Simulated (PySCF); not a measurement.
**One shape, several levels: doublet [BF3]−**

Wanted: a comparison of 6 runs (UHF/STO-3G, UHF/3-21G, UB3LYP/6-31G*, U-wB97M-V/aug-cc-pVDZ, UB2PLYP/aug-cc-pVDZ, USCS-MP2/aug-cc-pVDZ) of doublet [BF3]−. The job is set up through a Python script.

The results are computed with PySCF 2.14.0.

1 further run of the same task is left out (set aside as unsound or not needed).

### 1 The structure to begin with

[BF3]−: 4 atoms, total charge -1, spin state doublet. SMILES of the parent species: `FB(F)F`. The shape is that of a PBE0-D4/def2-TZVP optimisation. That shape belongs to the parent species and isn't relaxed for this state.

Bond lengths: F1–B2 1.311 Å, B2–F3 1.311 Å, B2–F4 1.311 Å. Angles: F1–B2–F3 120.0°, F1–B2–F4 120.0°, F3–B2–F4 120.0°.

### 2 A single-point energy at UHF/STO-3G (run 1)

The input, input.py:

```python
from pyscf import gto

mol = gto.Mole()
mol.atom = '''
F      0.543870     0.210740     1.174280
B      0.000020     0.000000     0.000010
F     -0.265170    -1.223510    -0.389620
F     -0.278730     1.012770    -0.784660
'''
mol.basis = 'sto-3g'
mol.max_memory = 1860
mol.spin = 1
mol.verbose = 4
mol.charge = -1
mol.build()

hf = mol.UHF()
hf.conv_tol = 1e-10
hf.kernel()
if not hf.converged:
    hf = hf.newton().run(hf.mo_coeff, hf.mo_occ)

e_final = hf.e_tot
print(f'total energy: {e_final:.8f} hartree')
```

Launch:

```sh
$ OMP_NUM_THREADS=1 python input.py
```

The program printed:

```text
PySCF version 2.14.0

[... 76 lines left out ...]
converged SCF energy = -318.332743900767  <S^2> = 0.75544576  2S+1 = 2.0054384
total energy: -318.33274390 hartree
```

It took 0.6 s on 1 thread of Arm Neoverse V2, shared host; peak memory 0.12 GiB.

### 3 A single-point energy at UHF/3-21G (run 2)

The input, job.py:

```python
from pyscf import gto, scf

molecule = gto.M(
    atom=[
    ('F', (0.543870, 0.210740, 1.174280)),
    ('B', (0.000020, -0.000000, 0.000010)),
    ('F', (-0.265170, -1.223510, -0.389620)),
    ('F', (-0.278730, 1.012770, -0.784660)),
],
    charge=-1,
    basis='3-21g',
    verbose=4,
    max_memory=1860,
    spin=1,
)

mf = scf.UHF(molecule)
mf.conv_tol = 1e-10
mf.kernel()
if not mf.converged:
    mf = mf.newton().run(mf.mo_coeff, mf.mo_occ)

e_tot = mf.e_tot
print('E = %.10f Eh' % e_tot)
```

Launch:

```sh
$ OMP_NUM_THREADS=1 python job.py
```

The program printed:

```text
PySCF version 2.14.0

[... 84 lines left out ...]
converged SCF energy = -321.211241044276  <S^2> = 0.75536915  2S+1 = 2.005362
E = -321.2112410443 Eh
```

It took 0.5 s on 1 thread of Arm Neoverse V2, shared host; peak memory 0.1 GiB.

Run 3 isn't shown in full; the table further down has it.

### 4 A single-point energy at U-wB97M-V/aug-cc-pVDZ (run 4)

The input, job.py:

```python
from pyscf import gto, dft

mol = gto.M(
    atom='F 0.543870 0.210740 1.174280; B 0.000020 -0.000000 0.000010; F -0.265170 -1.223510 -0.389620; F -0.278730 1.012770 -0.784660',
    basis='aug-cc-pvdz',
    spin=1,
    charge=-1,
    max_memory=1860,
    verbose=3,
)

mf = dft.UKS(mol)
mf.xc = 'wb97m-v'
mf.conv_tol = 1e-10
mf.grids.level = 5
mf.nlcgrids.level = 1
mf.kernel()
if not mf.converged:
    mf = mf.newton().run(mf.mo_coeff, mf.mo_occ)

e_final = mf.e_tot
print(f'total energy: {e_final:.8f} hartree')
```

Launch:

```sh
$ OMP_NUM_THREADS=1 python job.py
```

The program printed:

```text
converged SCF energy = -324.481484435025  <S^2> = 0.75020869  2S+1 = 2.0002087
total energy: -324.48148444 hartree
```

It took 68 s on 1 thread of Arm Neoverse V2, shared host; peak memory 0.52 GiB.

Run 5 isn't shown in full; the table further down has it.

### 5 The energy at USCS-MP2/aug-cc-pVDZ (run 6)

The input, geometry.xyz:

```xyz
4
BF3
F      0.543870     0.210740     1.174280
B      0.000020     0.000000     0.000010
F     -0.265170    -1.223510    -0.389620
F     -0.278730     1.012770    -0.784660
```

The input, run.py:

```python
from pyscf import gto, mp

mol = gto.Mole()
mol.atom = 'geometry.xyz'
mol.max_memory = 1860
mol.basis = 'aug-cc-pvdz'
mol.verbose = 4
mol.spin = 1
mol.charge = -1
mol.build()

mf = mol.UHF()
mf.conv_tol = 1e-10
mf.kernel()
if not mf.converged:
    mf = mf.newton().run(mf.mo_coeff, mf.mo_occ)

pt = mp.MP2(mf, frozen=4).run()
e_final = mf.e_tot + 1.2 * pt.e_corr_os + pt.e_corr_ss / 3
print(f'total energy: {e_final:.8f} hartree')
```

Launch:

```sh
$ OMP_NUM_THREADS=1 python run.py
```

The program printed:

```text
PySCF version 2.14.0

[... 84 lines left out ...]
converged SCF energy = -323.174371175965  <S^2> = 0.75032562  2S+1 = 2.0003256
[... 1 line left out ...]
******** <class 'pyscf.mp.ump2.UMP2'> ********
nocc = (np.int64(13), np.int64(12)), nmo = (88, 88)
frozen orbitals 4
E(UMP2) = -323.86598282518  E_corr = -0.691611649215355
E(SCS-UMP2) = -323.83606651133  E_corr = -0.661695335365527
E_corr(same-spin) = -0.194121511953345
E_corr(oppo-spin) = -0.49749013726201
total energy: -323.83606651 hartree
```

Run time: 2.8 s. Hardware: 1 thread of Arm Neoverse V2, shared host; peak memory 0.24 GiB.

### 6 The series

| run | level | integration grid | nlc grid | energy (Eh) | HOMO energy (eV) | LUMO energy (eV) | ⟨S²⟩ | wall time |
| --- | --- | --- | --- | --- | --- | --- | --- | --- |
| 1 | UHF/STO-3G | – | – | -318.332744 | 8.68 | 23.08 | 0.755 | 0.6 s |
| 2 | UHF/3-21G | – | – | -321.211241 | 6.58 | 11.98 | 0.755 | 0.5 s |
| 3 | UB3LYP/6-31G* (spherical functions) | 5 | – | -324.395330 | 7.34 | 10.03 | 0.752 | 11 s |
| 4 | U-wB97M-V/aug-cc-pVDZ | 5 | 1 | -324.481484 | 1.30 | 3.97 | 0.750 | 68 s |
| 5 | UB2PLYP/aug-cc-pVDZ | 5 | – | -324.337950 | 1.79 | 3.55 | 0.750 | 20 s |
| 6 | USCS-MP2/aug-cc-pVDZ | – | – | -323.836067 | 1.30 | 4.11 | 0.750 | 2.8 s |

### 7 What came out

| quantity | value |
| --- | --- |
| run 6: total energy | -323.83607 Eh |
| run 6: HOMO energy (Hartree–Fock orbitals) (highest over α and β) | 1.30 eV |
| run 6: LUMO energy (Hartree–Fock orbitals) (lowest over α and β) | 4.11 eV |
| run 6: correlation energy (4 core orbitals frozen) | -661.7 mEh |
| run 6: ⟨S²⟩ of the reference determinant | 0.750 |

In words: Totals of different functionals can't be ranked against each other. In runs 1, 2, 3, 4, 5, 6 the HOMO lies above zero, so the outermost electron may be held by the basis alone. In run 1 the basis is minimal, so the values are rough. All runs together took 1.7 min, the longest 68 s.
